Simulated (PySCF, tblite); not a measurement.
# HSe−: NMR shieldings, spin-spin couplings, relativistic core levels, part 2 of 2

tblite 0.8.0 and PySCF 2.14.0. Atoms count from 0. The steps go on from the part before.

## (8) NMR shieldings: PBE0/pcJ-1 Se:dyall-v2z, non-relativistic

The job: settings as JSON, then the geometry in Å.

```
{"job": {"kind": "hnmr", "xc": "PBE0", "basis": {"default": "pcJ-1", "Se": "dyall-v2z"}, "rel": "nr"}, "charge": -1, "multiplicity": 1}
Se     0.748157    -0.031229     0.004639
H     -0.730566     0.019400    -0.016700
```

Method: PBE0/pcJ-1 Se:dyall-v2z GIAO NMR shielding, non-relativistic, Gaussian nuclei, gas phase.

Output:

```text
non-relativistic SCF
coarse grid: 9808 points
cycle   1  E = -2401.8490005809  dE = -1.829e+01  |g| = 1.992e+00  |ddm| = 1.169e+00
cycle   2  E = -2401.8827034928  dE = -3.370e-02  |g| = 6.035e-01  |ddm| = 9.744e-01
cycle   3  E = -2401.8997143303  dE = -1.701e-02  |g| = 2.081e-01  |ddm| = 4.814e-01
cycle   4  E = -2401.9025957868  dE = -2.881e-03  |g| = 2.265e-02  |ddm| = 1.258e-01
cycle   5  E = -2401.9026862152  dE = -9.043e-05  |g| = 3.313e-03  |ddm| = 2.122e-02
cycle   6  E = -2401.9026883093  dE = -2.094e-06  |g| = 1.034e-03  |ddm| = 4.506e-03
final grid: 18448 points
cycle   7  E = -2401.9026865452  dE =  3.942e-09  |g| = 1.304e-03  |ddm| = 2.200e-03
cycle   8  E = -2401.9026865238  dE =  2.142e-08  |g| = 1.607e-03  |ddm| = 2.166e-03
cycle   9  E = -2401.9026867541  dE = -2.303e-07  |g| = 7.455e-05  |ddm| = 9.789e-04
cycle  10  E = -2401.9026867559  dE = -1.824e-09  |g| = 3.311e-06  |ddm| = 1.040e-04
converged SCF energy = -2401.9026867559
check of the scalar solution
cycle   1  E = -2401.9026867559  dE = -2.402e+03  |FDS-SDF| = 3.311e-06
cycle   2  E = -2401.9026867559  dE =  9.095e-13  |FDS-SDF| = 3.723e-06
converged, E = -2401.9026867559

Field gradients (au) and densities at the nuclei (bohr^-3)
atom        Vxx        Vyy        Vzz        centre      nuclear mean
  0 Se    -2.8508    -2.8508     5.7015      26785.602      26765.228
  1 H     -0.1054    -0.1054     0.2108          0.405          0.405

Core orbital energies (eV)
atom   shell        mean    spread
  0 Se 1s       -12350.863   0.000
  0 Se 2s        -1574.264   0.000
  0 Se 3s         -205.698   0.000
  0 Se 2p        -1411.208   0.086
  0 Se 3p         -149.167   0.314
  0 Se 3d          -49.165   0.364

Shielding tensors (ppm)
atom      isotropic    diamagn.    paramagn.     s11        s22        s33       span
  0 Se     2422.04     3003.13     -581.09    2128.48    2128.49    3009.14     880.66
  1 H        36.16       32.40        3.76      29.05      29.05      50.37      21.33
```

Wall time 2.2 s (1 thread of Intel Xeon Platinum 8375C at 2.90GHz, shared host); peak memory 0.43 GiB.

## (9) Spin-spin couplings: PBE0/pcJ-1 Se:dyall-v2z, non-relativistic

The job: settings as JSON, then the geometry in Å.

```
{"job": {"kind": "hj", "xc": "PBE0", "basis": {"default": "pcJ-1", "Se": "dyall-v2z"}, "rel": "nr", "atoms": [0]}, "charge": -1, "multiplicity": 1}
Se     0.748157    -0.031229     0.004639
H     -0.730566     0.019400    -0.016700
```

Level: PBE0/pcJ-1 Se:dyall-v2z indirect spin-spin coupling, non-relativistic, Gaussian nuclei, gas phase.

Output:

```text
non-relativistic SCF
coarse grid: 9808 points
cycle   1  E = -2401.8490005809  dE = -1.829e+01  |g| = 1.992e+00  |ddm| = 1.169e+00
cycle   2  E = -2401.8827034928  dE = -3.370e-02  |g| = 6.035e-01  |ddm| = 9.744e-01
cycle   3  E = -2401.8997143303  dE = -1.701e-02  |g| = 2.081e-01  |ddm| = 4.814e-01
cycle   4  E = -2401.9025957868  dE = -2.881e-03  |g| = 2.265e-02  |ddm| = 1.258e-01
cycle   5  E = -2401.9026862152  dE = -9.043e-05  |g| = 3.313e-03  |ddm| = 2.122e-02
cycle   6  E = -2401.9026883093  dE = -2.094e-06  |g| = 1.034e-03  |ddm| = 4.506e-03
final grid: 18448 points
cycle   7  E = -2401.9026865452  dE =  3.942e-09  |g| = 1.304e-03  |ddm| = 2.200e-03
cycle   8  E = -2401.9026865238  dE =  2.142e-08  |g| = 1.607e-03  |ddm| = 2.166e-03
cycle   9  E = -2401.9026867541  dE = -2.303e-07  |g| = 7.455e-05  |ddm| = 9.789e-04
cycle  10  E = -2401.9026867559  dE = -1.824e-09  |g| = 3.311e-06  |ddm| = 1.040e-04
converged SCF energy = -2401.9026867559
two-component SCF
cycle   1  E = -2401.9026867559  dE = -2.402e+03  |FDS-SDF| = 3.311e-06
cycle   2  E = -2401.9026867559  dE =  1.819e-12  |FDS-SDF| = 3.723e-06
converged, E = -2401.9026867559

Indirect spin-spin couplings
  i        j     bonds      J/Hz   K/1e19 T2/J   anisotropy/Hz
  0  77Se   1   1H    1      -57.38      -24.94       200.7
```

Wall time 3.7 s (1 thread of Intel Xeon Platinum 8375C at 2.90GHz, shared host); peak memory 0.43 GiB.

## (10) NMR shieldings: PBE0/pcJ-1 Se:dyall-v2z, spin-free

The job: settings as JSON, then the geometry in Å.

```
{"job": {"kind": "hnmr", "xc": "PBE0", "basis": {"default": "pcJ-1", "Se": "dyall-v2z"}, "rel": "sf"}, "charge": -1, "multiplicity": 1}
Se     0.748157    -0.031229     0.004639
H     -0.730566     0.019400    -0.016700
```

Method: PBE0/pcJ-1 Se:dyall-v2z GIAO NMR shielding, spin-free X2C, Gaussian nuclei, gas phase.

Output:

```text
spin-free SCF
coarse grid: 9808 points
cycle   1  E = -2430.2095937394  dE = -1.825e-01  |g| = 3.930e-01  |ddm| = 1.057e+00
cycle   2  E = -2430.2266628573  dE = -1.707e-02  |g| = 3.999e-01  |ddm| = 1.196e+00
cycle   3  E = -2430.2568719979  dE = -3.021e-02  |g| = 1.089e-01  |ddm| = 4.849e-01
cycle   4  E = -2430.2573549947  dE = -4.830e-04  |g| = 1.095e-02  |ddm| = 5.740e-02
cycle   5  E = -2430.2573844354  dE = -2.944e-05  |g| = 2.224e-03  |ddm| = 1.636e-02
cycle   6  E = -2430.2573858578  dE = -1.422e-06  |g| = 7.331e-04  |ddm| = 3.004e-03
final grid: 18448 points
cycle   7  E = -2430.2575163537  dE = -9.085e-08  |g| = 8.904e-04  |ddm| = 1.204e-03
cycle   8  E = -2430.2575163729  dE = -1.915e-08  |g| = 6.533e-04  |ddm| = 1.028e-03
cycle   9  E = -2430.2575164379  dE = -6.497e-08  |g| = 9.214e-05  |ddm| = 5.314e-04
cycle  10  E = -2430.2575164386  dE = -7.021e-10  |g| = 1.586e-05  |ddm| = 3.655e-05
converged SCF energy = -2430.2575164386
check of the scalar solution
cycle   1  E = -2430.2575164386  dE = -2.430e+03  |FDS-SDF| = 1.586e-05
cycle   2  E = -2430.2575164386  dE = -2.001e-11  |FDS-SDF| = 1.263e-05
converged, E = -2430.2575164386

Field gradients (au) and densities at the nuclei (bohr^-3)
atom        Vxx        Vyy        Vzz        centre      nuclear mean
  0 Se    -3.0395    -3.0395     6.0789      36599.499      36551.252
  1 H     -0.1036    -0.1036     0.2072          0.403          0.403
without picture change
  0 Se                           6.2713                     58350.340

Core orbital energies (eV)
atom   shell        mean    spread
  0 Se 1s       -12542.270   0.000
  0 Se 2s        -1618.440   0.000
  0 Se 3s         -212.982   0.000
  0 Se 2p        -1421.193   0.087
  0 Se 3p         -150.694   0.318
  0 Se 3d          -47.773   0.374

Shielding tensors (ppm)
atom      isotropic    diamagn.    paramagn.     s11        s22        s33       span
  0 Se     2416.64     3015.74     -599.10    2097.62    2097.62    3054.69     957.06
  1 H        36.30       32.26        4.04      29.35      29.35      50.19      20.84
```

Run time: 2.3 s. Hardware: 1 thread of Intel Xeon Platinum 8375C at 2.90GHz, shared host; peak memory 0.43 GiB.

## (11) Spin-spin couplings: PBE0/pcJ-1 Se:dyall-v2z, spin-free

The job: settings as JSON, then the geometry in Å.

```
{"job": {"kind": "hj", "xc": "PBE0", "basis": {"default": "pcJ-1", "Se": "dyall-v2z"}, "rel": "sf", "atoms": [0]}, "charge": -1, "multiplicity": 1}
Se     0.748157    -0.031229     0.004639
H     -0.730566     0.019400    -0.016700
```

With the program's defaults for keys left out, this is: PBE0/pcJ-1 Se:dyall-v2z indirect spin-spin coupling, X2C without spin-orbit coupling, Gaussian nuclei, gas phase.

Output:

```text
spin-free SCF
coarse grid: 9808 points
cycle   1  E = -2430.2095937394  dE = -1.825e-01  |g| = 3.930e-01  |ddm| = 1.057e+00
cycle   2  E = -2430.2266628573  dE = -1.707e-02  |g| = 3.999e-01  |ddm| = 1.196e+00
cycle   3  E = -2430.2568719979  dE = -3.021e-02  |g| = 1.089e-01  |ddm| = 4.849e-01
cycle   4  E = -2430.2573549947  dE = -4.830e-04  |g| = 1.095e-02  |ddm| = 5.740e-02
cycle   5  E = -2430.2573844354  dE = -2.944e-05  |g| = 2.224e-03  |ddm| = 1.636e-02
cycle   6  E = -2430.2573858578  dE = -1.422e-06  |g| = 7.331e-04  |ddm| = 3.004e-03
final grid: 18448 points
cycle   7  E = -2430.2575163537  dE = -9.085e-08  |g| = 8.904e-04  |ddm| = 1.204e-03
cycle   8  E = -2430.2575163729  dE = -1.915e-08  |g| = 6.533e-04  |ddm| = 1.028e-03
cycle   9  E = -2430.2575164379  dE = -6.497e-08  |g| = 9.214e-05  |ddm| = 5.314e-04
cycle  10  E = -2430.2575164386  dE = -7.021e-10  |g| = 1.586e-05  |ddm| = 3.655e-05
converged SCF energy = -2430.2575164386
two-component SCF
cycle   1  E = -2430.2575164385  dE = -2.430e+03  |FDS-SDF| = 1.586e-05
cycle   2  E = -2430.2575164385  dE = -2.683e-11  |FDS-SDF| = 1.263e-05
converged, E = -2430.2575164385

Indirect spin-spin couplings
  i        j     bonds      J/Hz   K/1e19 T2/J   anisotropy/Hz
  0  77Se   1   1H    1      -98.67      -42.88       219.2
```

Wall time 4.3 s (1 thread of Intel Xeon Platinum 8375C at 2.90GHz, shared host); peak memory 0.43 GiB.

## (12) Shieldings side by side

```
                                              run     Se0    H1   time
      step 5, PBE0/pcJ-1 Se:dyall-v2z, spin–orbit  2714.4  40.8  7.2 s
step 8, PBE0/pcJ-1 Se:dyall-v2z, non-relativistic  2422.0  36.2  2.2 s
      step 10, PBE0/pcJ-1 Se:dyall-v2z, spin-free  2416.6  36.3  2.3 s
```

## (13) Summary of results

The summary covers parts 1 to 2.

```
                                                                     quantity                                    value
                                    strongest single infrared mode (GFN2-xTB)                    2468 cm⁻¹, 456 km/mol
                                                 zero-point energy (GFN2-xTB)                             3.5 kcal/mol
                                                                  point group                                    Cinfv
                                         rotational constants (main isotopes)                       231.90, 231.90 GHz
energy from spin-orbit coupling (step 5, PBE0/pcJ-1 Se:dyall-v2z, spin–orbit)                               -0.0644 Eh
                     shieldings (step 5, PBE0/pcJ-1 Se:dyall-v2z, spin–orbit)                  Se0 2714.4, H1 40.8 ppm
energy from spin-orbit coupling (step 6, PBE0/pcJ-1 Se:dyall-v2z, spin–orbit)                               -0.0644 Eh
       largest reduced coupling (step 6, PBE0/pcJ-1 Se:dyall-v2z, spin–orbit)  Se0–H1: J = -90.9 Hz, K = -39·10¹⁹ T²/J
       Se0 3d5/2 binding energy (step 7, PBE0/pcJ-1 Se:dyall-v2z, spin–orbit)                   52.9 eV, 3d3/2 53.8 eV
energy from spin-orbit coupling (step 7, PBE0/pcJ-1 Se:dyall-v2z, spin–orbit)                               -0.0644 Eh
               shieldings (step 8, PBE0/pcJ-1 Se:dyall-v2z, non-relativistic)                  Se0 2422.0, H1 36.2 ppm
 largest reduced coupling (step 9, PBE0/pcJ-1 Se:dyall-v2z, non-relativistic)  Se0–H1: J = -57.4 Hz, K = -25·10¹⁹ T²/J
                     shieldings (step 10, PBE0/pcJ-1 Se:dyall-v2z, spin-free)                  Se0 2416.6, H1 36.3 ppm
       largest reduced coupling (step 11, PBE0/pcJ-1 Se:dyall-v2z, spin-free)  Se0–H1: J = -98.7 Hz, K = -43·10¹⁹ T²/J
```

In words: The one mode is real. GFN2-xTB is a fitted tight-binding method: band positions and strengths are rough. Its intensities can rank the bands wrongly. Relaxing lowered the energy by 0.072 eV in 3 steps; the close pair that moved most is Se0–H1, from 1.401 to 1.480 Å (PBE0/def2-SVP). In steps 5, 6, 7, 8, 9, 10, 11 the highest level lies above zero, so the outer electrons are held by the basis. In step 5, Se0 has the widest tensor, 788 ppm. Se0 moves most between the runs, by 298 ppm; the labels say what changes from run to run.
